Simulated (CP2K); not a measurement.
# C3H11AlO (SMILES C[Al-](C)(C)[OH2+]): B3LYP/6-31G(d) (spherical functions)

Aim: the energy change on altering one bond length of C3H11AlO at B3LYP/6-31G* (spherical functions), from 2 runs. 

The results are computed with CP2K 2026.2.

6 further runs of the same task are left out: 2 that didn't finish, 4 set aside as unsound or not needed.

## 1. The system as given

The species is C3H11AlO (16 atoms), meant as a singlet with charge 0. As SMILES, `C[Al-](C)(C)[OH2+]`. The coordinates come from a PBE0-D4/def2-TZVP relaxation. This is one conformer, not always the lowest.

Bond lengths: C1–Al2 1.979 Å, Al2–C3 1.979 Å, Al2–C4 1.966 Å, Al2–O5 2.056 Å, C1–H6 1.097 Å, C1–H7 1.096 Å, C1–H8 1.097 Å, C3–H9 1.097 Å, C3–H10 1.097 Å, C3–H11 1.096 Å, C4–H12 1.095 Å, C4–H13 1.096 Å, C4–H14 1.095 Å, O5–H15 0.964 Å, O5–H16 0.964 Å. Some angles: C1–Al2–C3 117.8°, C1–Al2–C4 117.9°, C1–Al2–O5 96.3°, C3–Al2–C4 118.0°, C3–Al2–O5 96.3°, C4–Al2–O5 102.6°, Al2–C1–H6 113.5°, Al2–C1–H7 110.5°, Al2–C1–H8 113.0°, Al2–C3–H9 113.0°.

## 2. The energy at B3LYP/6-31G(d) (spherical functions)

The input, run.inp:

```
&GLOBAL
    PROJECT_NAME run
    RUN_TYPE ENERGY
    PRINT_LEVEL MEDIUM
&END GLOBAL
&FORCE_EVAL
    METHOD Quickstep
    &DFT
        BASIS_SET_FILE_NAME ./6_31gs.basis
        POTENTIAL_FILE_NAME POTENTIAL
        CHARGE 0
        MULTIPLICITY 1
        # Quickstep
        &QS
            METHOD GAPW
            EPS_DEFAULT 1.0E-10
        &END QS
        # real-space grids
        &MGRID
            CUTOFF 280
            REL_CUTOFF 50
            NGRIDS 4
        &END MGRID
        # cluster boundary conditions
        &POISSON
            PERIODIC NONE
            POISSON_SOLVER MULTIPOLE
        &END POISSON
        # self-consistent field
        &SCF
            SCF_GUESS ATOMIC
            EPS_SCF 1.0E-07
            MAX_SCF 150
            ADDED_MOS 5
            &DIAGONALIZATION
                ALGORITHM STANDARD
            &END DIAGONALIZATION
            &MIXING
                METHOD DIRECT_P_MIXING
                ALPHA 0.4
            &END MIXING
        &END SCF
        &XC
            &XC_FUNCTIONAL
                &HYB_GGA_XC_B3LYP
                &END HYB_GGA_XC_B3LYP
            &END XC_FUNCTIONAL
            &HF
                FRACTION 0.2
                &SCREENING
                    EPS_SCHWARZ 1.0E-10
                    SCREEN_ON_INITIAL_P F
                &END SCREENING
                &INTERACTION_POTENTIAL
                    POTENTIAL_TYPE COULOMB
                &END INTERACTION_POTENTIAL
                &MEMORY
                    MAX_MEMORY 1050
                &END MEMORY
            &END HF
        &END XC
        &PRINT
            &MOMENTS
                PERIODIC F
                REFERENCE COM
                MAX_MOMENT 1
            &END MOMENTS
            &MO ON
                ENERGIES T
                OCCUPATION_NUMBERS T
                NDIGITS 6
                &EACH
                    QS_SCF 0
                &END EACH
                ADD_LAST NUMERIC
            &END MO
            &LOWDIN ON
            &END LOWDIN
            &HIRSHFELD OFF
            &END HIRSHFELD
        &END PRINT
    &END DFT
    # atoms, cell and kinds
    &SUBSYS
        # box in angstrom
        &CELL
            ABC [angstrom] 11.5 11.5 11.5
            PERIODIC NONE
        &END CELL
        &COORD
            C      4.751690     6.889905     4.397130
            Al     5.475250     6.026265     6.024260
            C      7.088600     6.821165     6.850320
            C      5.178920     4.095655     6.252370
            O      4.121430     6.845425     7.337430
            H      4.803920     7.984875     4.423090
            H      5.320620     6.581435     3.512580
            H      3.710460     6.612395     4.192120
            H      7.233220     6.510695     7.892400
            H      7.096970     7.917405     6.826870
            H      7.991200     6.500885     6.317440
            H      5.373070     3.761575     7.277030
            H      5.843780     3.515125     5.602560
            H      4.155960     3.797425     5.999660
            H      4.580830     7.388705     7.987420
            H      3.508800     7.419775     6.864740
        &END COORD
        &KIND C
            BASIS_SET 6-31Gs
            POTENTIAL ALL
            LEBEDEV_GRID 194
            RADIAL_GRID 100
        &END KIND
        &KIND Al
            BASIS_SET 6-31Gs
            POTENTIAL ALL
            LEBEDEV_GRID 194
            RADIAL_GRID 100
        &END KIND
        &KIND O
            BASIS_SET 6-31Gs
            POTENTIAL ALL
            LEBEDEV_GRID 194
            RADIAL_GRID 100
        &END KIND
        &KIND H
            BASIS_SET 6-31Gs
            POTENTIAL ALL
            LEBEDEV_GRID 194
            RADIAL_GRID 100
        &END KIND
    &END SUBSYS
&END FORCE_EVAL
```

Started as:

```bash
$ OMP_NUM_THREADS=1 cp2k.psmp run.inp > run.out
```

What it wrote:

```text
CP2K| version string:                                       CP2K version 2026.2
[...]
 GLOBAL| Method name                                                        CP2K
[...]
 GLOBAL| Run type                                                         ENERGY
[...]
 DFT| Spin restricted Kohn-Sham (RKS) calculation                            RKS
 DFT| Multiplicity                                                             1
[...]
 DFT| Charge                                                                   0
[...]
 FUNCTIONAL| HYB_GGA_XC_B3LYP:
[...]
 QS| Method:                                                                GAPW
[...]
 QS| Density cutoff [a.u.]:                                                140.0
[...]
 QS| Relative density cutoff [a.u.]:                                        25.0
[...]
                             - Atoms:                                         16
[...]
                             - Spherical basis functions:                     96
[...]
 Number of electrons:                                                         50
[...]
     1 P_Mix/Diag. 0.40E+00   20.3     0.61114193      -439.0415477683 -4.39E+02
[...]
    14 DIIS/Diag.  0.14E-06   10.7     0.00000005      -438.6213694399 -1.14E-13
  *** SCF run converged in    14 steps ***
[...]
  Overlap energy of the core charge distribution:               0.00000683657509
  Self energy of the core charge distribution:               -281.70583987655306
  Core Hamiltonian energy:                                   -155.48780314013680
  Hartree energy:                                              90.34119104011906
  Exchange-correlation energy:                                -14.70995741986025
  Hartree-Fock Exchange energy:                                -9.18324917631015
[...]
                     Mulliken Population Analysis
 #  Atom  Element  Kind  Atomic population                           Net charge
       1     C        1          6.722802                             -0.722802
       2     Al       2         12.293818                              0.706182
       3     C        1          6.722880                             -0.722880
       4     C        1          6.693913                             -0.693913
       5     O        3          8.746421                             -0.746421
       6     H        4          0.869430                              0.130570
       7     H        4          0.848251                              0.151749
       8     H        4          0.867137                              0.132863
       9     H        4          0.867219                              0.132781
      10     H        4          0.869347                              0.130653
      11     H        4          0.848190                              0.151810
      12     H        4          0.860446                              0.139554
[...]
  Dipole moment [Debye]
    X= -0.2103484E+01 Y=  0.2861128E+01 Z=  0.2084853E+01  Total=      4.1179252
 ENERGY| Total FORCE_EVAL ( QS ) energy [hartree]           -438.621369439936984
[...]
```

It took 2.1 min on 1 thread of Intel Xeon at 2.70GHz, shared host; peak memory 0.88 GiB.

## 3. The distorted shape at the same level

The input, molecule.xyz:

```xyz
16

C     -0.434918     0.600243    -1.909675
Al     0.288642    -0.263397    -0.282545
C      1.901992     0.531503     0.543515
C     -0.007688    -2.194007    -0.054435
O     -1.268240     0.678630     1.227590
H     -0.382688     1.695213    -1.883715
H      0.134012     0.291773    -2.794225
H     -1.476148     0.322733    -2.114685
H      2.046612     0.221033     1.585595
H      1.910362     1.627743     0.520065
H      2.804592     0.211223     0.010635
H      0.186462    -2.528087     0.970225
H      0.657172    -2.774537    -0.704245
H     -1.030648    -2.492237    -0.307145
H     -0.808840     1.221910     1.877580
H     -1.880870     1.252980     0.754900
```

The input, run.inp:

```
&GLOBAL
  PROJECT_NAME run
  RUN_TYPE ENERGY
  PRINT_LEVEL MEDIUM
&END GLOBAL
&FORCE_EVAL
  METHOD QS
  &DFT
    BASIS_SET_FILE_NAME ./6_31gs.basis
    POTENTIAL_FILE_NAME POTENTIAL
    CHARGE 0
    MULTIPLICITY 1
    # Quickstep
    &QS
      METHOD GAPW
      EPS_DEFAULT 1.0E-10
    &END QS
    &MGRID
      CUTOFF 280
      REL_CUTOFF 50
      NGRIDS 4
    &END MGRID
    &POISSON
      PERIODIC NONE
      POISSON_SOLVER MULTIPOLE
    &END POISSON
    # self-consistent field
    &SCF
      SCF_GUESS ATOMIC
      EPS_SCF 1.0E-07
      MAX_SCF 100
      ADDED_MOS 10
      &DIAGONALIZATION
        ALGORITHM STANDARD
      &END DIAGONALIZATION
      &MIXING
        METHOD DIRECT_P_MIXING
        ALPHA 0.4
      &END MIXING
    &END SCF
    # exchange and correlation
    &XC
      &XC_FUNCTIONAL
        &HYB_GGA_XC_B3LYP
        &END HYB_GGA_XC_B3LYP
      &END XC_FUNCTIONAL
      # exact exchange
      &HF
        FRACTION 0.2
        &SCREENING
          EPS_SCHWARZ 1.0E-10
          SCREEN_ON_INITIAL_P F
        &END SCREENING
        &INTERACTION_POTENTIAL
          POTENTIAL_TYPE COULOMB
        &END INTERACTION_POTENTIAL
        &MEMORY
          MAX_MEMORY 1050
        &END MEMORY
      &END HF
    &END XC
    # extra output
    &PRINT
      &MOMENTS
        PERIODIC F
        REFERENCE COM
        MAX_MOMENT 1
      &END MOMENTS
      &MO ON
        ENERGIES T
        OCCUPATION_NUMBERS T
        NDIGITS 6
        &EACH
          QS_SCF 0
        &END EACH
        ADD_LAST NUMERIC
      &END MO
      &LOWDIN ON
      &END LOWDIN
      &HIRSHFELD OFF
      &END HIRSHFELD
      &MO_MOLDEN ON
        NDIGITS 8
      &END MO_MOLDEN
    &END PRINT
  &END DFT
  &SUBSYS
    &CELL
      ABC [angstrom] 11.7 11.5 11.7
      PERIODIC NONE
    &END CELL
    &TOPOLOGY
      COORD_FILE_NAME molecule.xyz
      COORD_FILE_FORMAT XYZ
      &CENTER_COORDINATES
      &END CENTER_COORDINATES
    &END TOPOLOGY
    &KIND C
      BASIS_SET 6-31Gs
      POTENTIAL ALL
      LEBEDEV_GRID 194
      RADIAL_GRID 100
    &END KIND
    &KIND Al
      BASIS_SET 6-31Gs
      POTENTIAL ALL
      LEBEDEV_GRID 194
      RADIAL_GRID 100
    &END KIND
    &KIND O
      BASIS_SET 6-31Gs
      POTENTIAL ALL
      LEBEDEV_GRID 194
      RADIAL_GRID 100
    &END KIND
    &KIND H
      BASIS_SET 6-31Gs
      POTENTIAL ALL
      LEBEDEV_GRID 194
      RADIAL_GRID 100
    &END KIND
  &END SUBSYS
&END FORCE_EVAL
```

Started as:

```bash
$ OMP_NUM_THREADS=1 cp2k.psmp run.inp > run.out
```

What it wrote, cut to the lines that bear on the results:

```text
CP2K| version string:                                       CP2K version 2026.2
[...]
 GLOBAL| Method name                                                        CP2K
[...]
 GLOBAL| Run type                                                         ENERGY
[...]
 DFT| Spin restricted Kohn-Sham (RKS) calculation                            RKS
 DFT| Multiplicity                                                             1
[...]
 DFT| Charge                                                                   0
[...]
 FUNCTIONAL| HYB_GGA_XC_B3LYP:
[...]
 QS| Method:                                                                GAPW
[...]
 QS| Density cutoff [a.u.]:                                                140.0
[...]
 QS| Relative density cutoff [a.u.]:                                        25.0
[...]
                             - Atoms:                                         16
[...]
                             - Spherical basis functions:                     96
[...]
 Number of electrons:                                                         50
[...]
     1 P_Mix/Diag. 0.40E+00   32.0     0.60042148      -438.9497026087 -4.39E+02
[...]
    13 DIIS/Diag.  0.20E-06    8.1     0.00000008      -438.6175644085 -9.66E-13
  *** SCF run converged in    13 steps ***
[...]
  Overlap energy of the core charge distribution:               0.00000683657405
  Self energy of the core charge distribution:               -281.70583987655306
  Core Hamiltonian energy:                                   -155.57172334130053
  Hartree energy:                                              90.41508291748777
  Exchange-correlation energy:                                -14.68994205893800
  Hartree-Fock Exchange energy:                                -9.17749234064957
[...]
                     Mulliken Population Analysis
 #  Atom  Element  Kind  Atomic population                           Net charge
       1     C        1          6.713827                             -0.713827
       2     Al       2         12.291480                              0.708520
       3     C        1          6.713869                             -0.713869
       4     C        1          6.696062                             -0.696062
[...]
  Dipole moment [Debye]
    X= -0.1890232E+01 Y=  0.2720792E+01 Z=  0.1877465E+01  Total=      3.8079603
 ENERGY| Total FORCE_EVAL ( QS ) energy [hartree]           -438.617564408490239
[...]
```

Run time: 3.1 min. Hardware: 1 thread of Intel Xeon at 2.70GHz, shared host; peak memory 0.88 GiB.

## 4. Outcome

At B3LYP/6-31G* (spherical functions):

| quantity | value |
| --- | --- |
| first shape: total energy | -438.62137 Eh |
| first shape: dipole moment | 4.12 D |
| first shape: HOMO energy | -6.34 eV |
| first shape: LUMO energy | 0.05 eV |
| first shape: HOMO–LUMO gap | 6.39 eV |
| distorted shape: total energy | -438.61756 Eh |
| distorted shape: dipole moment | 3.81 D |
| distorted shape: HOMO energy | -6.46 eV |
| distorted shape: LUMO energy | 0.11 eV |
| distorted shape: HOMO–LUMO gap | 6.57 eV |
| energy change with the Al2–O5 bond stretched from 2.056 to 2.365 Å | 0.104 eV |

With the Al2–O5 bond stretched from 2.056 to 2.365 Å the energy rises by 0.10 eV (10.0 kJ/mol). The first shape isn't relaxed at this level, so the change isn't measured from a minimum.
